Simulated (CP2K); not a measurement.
# CH2Cl2OSi (SMILES ClC1(Cl)O[SiH2]1): GFN1-xTB

What is the energy difference between two shapes of CH2Cl2OSi at GFN1-xTB? 

The calculation is run with CP2K 2026.2.

3 further runs of the same task are left out: 1 that didn't finish, 2 set aside as unsound or not needed.

## 1. The structure to begin with

CH2Cl2OSi: 7 atoms, total charge 0, spin state singlet. As SMILES, `ClC1(Cl)O[SiH2]1`. Geometry: relaxed at GFN2-xTB.

Bond lengths: Cl1–C2 1.748 Å, C2–Cl3 1.751 Å, C2–O4 1.418 Å, C2–Si5 1.866 Å, O4–Si5 1.662 Å, Si5–H6 1.443 Å, Si5–H7 1.443 Å. Some angles: Cl1–C2–Cl3 111.6°, Cl1–C2–O4 112.7°, Cl1–C2–Si5 123.5°, Cl3–C2–O4 112.6°, Cl3–C2–Si5 123.2°, O4–C2–Si5 58.9°, C2–O4–Si5 74.1°, C2–Si5–O4 47.0°, C2–Si5–H6 115.4°, C2–Si5–H7 115.4°.

## 2. Energy and forces at GFN1-xTB

File molecule.pdb:

```
HETATM    1 Cl   MOL A   1      -0.605  -1.384   1.735  1.00  0.00          CL
HETATM    2 C    MOL A   1       0.026  -0.777   0.222  1.00  0.00           C
HETATM    3 Cl   MOL A   1       0.466  -2.080  -0.861  1.00  0.00          CL
HETATM    4 O    MOL A   1       1.076   0.159   0.403  1.00  0.00           O
HETATM    5 Si   MOL A   1      -0.157   0.995  -0.333  1.00  0.00          SI
HETATM    6 H    MOL A   1      -0.880   1.856   0.571  1.00  0.00           H
HETATM    7 H    MOL A   1       0.073   1.231  -1.738  1.00  0.00           H
END
```

File qs.inp:

```
&GLOBAL
   PROJECT qs
   RUN_TYPE ENERGY_FORCE
   PRINT_LEVEL MEDIUM
&END GLOBAL

&FORCE_EVAL
   METHOD Quickstep
   &DFT
      CHARGE 0
      MULTIPLICITY 1
      # Quickstep
      &QS
         METHOD XTB
         EPS_DEFAULT 1.0E-10
         &XTB
            GFN_TYPE 1
            CHECK_ATOMIC_CHARGES F
         &END XTB
      &END QS
      &POISSON
         PERIODIC NONE
         POISSON_SOLVER ANALYTIC
      &END POISSON
      # SCF settings
      &SCF
         SCF_GUESS ATOMIC
         EPS_SCF 1.0E-06
         MAX_SCF 30
         &OT ON
            MINIMIZER DIIS
            PRECONDITIONER FULL_ALL
         &END OT
         &OUTER_SCF
            EPS_SCF 1.0E-06
            MAX_SCF 5
         &END OUTER_SCF
      &END SCF
      # extra output
      &PRINT
         &MOMENTS
            PERIODIC F
            REFERENCE COM
            MAX_MOMENT 1
         &END MOMENTS
         &MO_CUBES
            NLUMO 3
            NHOMO -1
            WRITE_CUBE F
         &END MO_CUBES
         &HIRSHFELD OFF
         &END HIRSHFELD
      &END PRINT
   &END DFT
   # atoms, cell and kinds
   &SUBSYS
      # vacuum box
      &CELL
         ABC [angstrom] 12 13.9 13.5
         PERIODIC NONE
      &END CELL
      &TOPOLOGY
         COORD_FILE_NAME molecule.pdb
         COORD_FILE_FORMAT PDB
         CONN_FILE_FORMAT OFF
         &CENTER_COORDINATES
         &END CENTER_COORDINATES
      &END TOPOLOGY
   &END SUBSYS
   &PRINT
      &FORCES ON
      &END FORCES
   &END PRINT
&END FORCE_EVAL
```

The run is started by

```console
$ OMP_NUM_THREADS=1 cp2k.psmp -i qs.inp -o qs.out
```

Log:

```text
CP2K| version string:                                       CP2K version 2026.2
[...]
 GLOBAL| Method name                                                        CP2K
[...]
 GLOBAL| Run type                                                   ENERGY_FORCE
[...]
                             - Atoms:                                          7
[...]
                             - Spherical basis functions:                     39
[...]
 Number of electrons:                                                         30
[...]
     1 OT DIIS     0.15E+00    0.0     0.11267778       -18.0620805810 -1.81E+01
[...]
    18 OT DIIS     0.15E+00    0.0     0.00000051       -18.2557192692 -2.73E-11
  *** SCF run converged in    18 steps ***
[...]
 TB_DIPOLE| Moment [Debye]         -2.31490642       2.48670179      -1.61654589
 TB_DIPOLE| Derivative [a.u.]       0.00000000       0.00000000       0.00000000
[...]
 ENERGY| Total FORCE_EVAL ( QS ) energy [hartree]            -18.255719269247656
 FORCES| Atomic forces [hartree/bohr]
 FORCES|   Atom     x               y               z               |f|
 FORCES|      1 -3.57528966E-04 -3.12501681E-03  8.33331561E-03   8.90717161E-03
 FORCES|      2 -3.06748910E-02  1.07509934E-03 -1.36395551E-02   3.35878287E-02
 FORCES|      3  4.49662243E-03 -5.92900763E-03 -3.56471106E-03   8.25105507E-03
 FORCES|      4  2.35333092E-02  2.18408517E-02  3.87388459E-03   3.23395490E-02
 FORCES|      5 -2.27760899E-04 -1.92585448E-02  4.96450358E-03   1.98894373E-02
 FORCES|      6  3.09089121E-03  1.75703924E-03 -3.61695715E-03   5.07180189E-03
 FORCES|      7  1.39357969E-04  3.63957896E-03  3.64951954E-03   5.15605940E-03
 FORCES| Sum     9.89063432E-17  6.89552582E-17 -5.85469173E-17
 FORCES| Total atomic force                                       1.34033704E-16
[...]
```

Wall time 0.76 s (1 thread of Arm Neoverse N1, shared host); peak memory 0.15 GiB.

## 3. The distorted shape

File molecule.pdb:

```
HETATM    1 Cl   MOL A   1      -0.632  -1.384   1.879  1.00  0.00          CL
HETATM    2 C    MOL A   1      -0.028  -0.759   0.293  1.00  0.00           C
HETATM    3 Cl   MOL A   1       0.385  -2.073  -0.980  1.00  0.00          CL
HETATM    4 O    MOL A   1       1.124   0.238   0.409  1.00  0.00           O
HETATM    5 Si   MOL A   1      -0.174   1.059  -0.269  1.00  0.00          SI
HETATM    6 H    MOL A   1      -0.902   1.804   0.605  1.00  0.00           H
HETATM    7 H    MOL A   1      -0.002   1.263  -1.780  1.00  0.00           H
END
```

File mol.inp:

```
&GLOBAL
   PROJECT mol
   RUN_TYPE ENERGY_FORCE
   PRINT_LEVEL MEDIUM
&END GLOBAL

&FORCE_EVAL
   METHOD QS
   &DFT
      # Quickstep
      &QS
         METHOD XTB
         EPS_DEFAULT 1.0E-10
         &XTB
            GFN_TYPE 1
            CHECK_ATOMIC_CHARGES F
         &END XTB
      &END QS
      # no periodic images
      &POISSON
         PERIODIC NONE
         POISSON_SOLVER ANALYTIC
      &END POISSON
      # self-consistent field
      &SCF
         SCF_GUESS ATOMIC
         EPS_SCF 1.0E-06
         MAX_SCF 30
         &OT
            MINIMIZER DIIS
            PRECONDITIONER FULL_ALL
         &END OT
         &OUTER_SCF
            EPS_SCF 1.0E-06
            MAX_SCF 5
         &END OUTER_SCF
      &END SCF
      # extra output
      &PRINT
         &MOMENTS
            PERIODIC F
            REFERENCE COM
            MAX_MOMENT 1
         &END MOMENTS
         &MO_CUBES
            NLUMO 3
            NHOMO -1
            WRITE_CUBE F
         &END MO_CUBES
         &HIRSHFELD OFF
         &END HIRSHFELD
      &END PRINT
   &END DFT
   &SUBSYS
      # box in angstrom
      &CELL
         ABC 12 13.9 13.7
         PERIODIC NONE
      &END CELL
      &TOPOLOGY
         COORD_FILE_NAME molecule.pdb
         COORD_FILE_FORMAT PDB
         CONN_FILE_FORMAT OFF
         &CENTER_COORDINATES
         &END CENTER_COORDINATES
      &END TOPOLOGY
   &END SUBSYS
   # extra output
   &PRINT
      &FORCES ON
      &END FORCES
   &END PRINT
&END FORCE_EVAL
```

The run is started by

```console
$ OMP_NUM_THREADS=1 cp2k.psmp mol.inp > mol.out
```

Log:

```text
CP2K| version string:                                       CP2K version 2026.2
[...]
 GLOBAL| Method name                                                        CP2K
[...]
 GLOBAL| Run type                                                   ENERGY_FORCE
[...]
                             - Atoms:                                          7
[...]
                             - Spherical basis functions:                     39
[...]
 Number of electrons:                                                         30
[...]
     1 OT DIIS     0.15E+00    0.0     0.13385024       -18.0169197078 -1.80E+01
[...]
    21 OT DIIS     0.15E+00    0.0     0.00000063       -18.2419548343 -8.48E-12
  *** SCF run converged in    21 steps ***
[...]
 TB_DIPOLE| Moment [Debye]         -2.59373115       2.63875368      -1.15172149
 TB_DIPOLE| Derivative [a.u.]       0.00000000       0.00000000       0.00000000
[...]
 ENERGY| Total FORCE_EVAL ( QS ) energy [hartree]            -18.241954834270384
 FORCES| Atomic forces [hartree/bohr]
 FORCES|   Atom     x               y               z               |f|
 FORCES|      1  1.68524746E-02  6.55880376E-03 -2.46080608E-02   3.05381804E-02
 FORCES|      2 -3.88830047E-03  6.12988321E-03 -1.87699160E-02   2.01247136E-02
 FORCES|      3 -4.97078396E-03  2.34721370E-02  3.08974626E-02   3.91190888E-02
 FORCES|      4 -2.25389360E-02 -4.58545583E-03 -1.95334924E-03   2.30834489E-02
 FORCES|      5  3.46115792E-02 -5.61343513E-02 -3.34034984E-02   7.39244243E-02
 FORCES|      6 -1.59565616E-02  2.44876920E-02  1.88491237E-02   3.47785621E-02
 FORCES|      7 -4.10947171E-03  7.12911733E-05  2.89882381E-02   2.92781623E-02
 FORCES| Sum     1.10154941E-16 -6.98226199E-17 -2.56739074E-16
 FORCES| Total atomic force                                       2.87965730E-16
[...]
```

Wall time 0.78 s (1 thread of Arm Neoverse N1, shared host); peak memory 0.15 GiB.

## 4. Outcome

At GFN1-xTB:

```
                                                  quantity         value
                                 first shape: total energy  -18.25572 Eh
    first shape: dipole moment (from atomic charges alone)        3.76 D
                                  first shape: HOMO energy     -11.08 eV
                            first shape: dispersion energy  -7.69 kJ/mol
                     first shape: largest force on an atom    1.727 eV/Å
                             distorted shape: total energy  -18.24195 Eh
distorted shape: dipole moment (from atomic charges alone)        3.88 D
                              distorted shape: HOMO energy     -11.31 eV
                        distorted shape: dispersion energy  -7.64 kJ/mol
                 distorted shape: largest force on an atom    3.801 eV/Å
                    energy change with the atoms displaced      0.375 eV
```

**Reading.** With the atoms displaced the energy rises by 0.37 eV (8.6 kcal/mol). The first shape isn't relaxed at this level, so the change isn't measured from a minimum. The largest force (first shape) is 1.73 eV/Å: the shape isn't a stationary point for this species at this level. The dipole (first shape) comes from point charges on the atoms alone, without atomic dipoles, so it is partial. The dipole (distorted shape) comes from point charges on the atoms alone, without atomic dipoles, so it is partial.
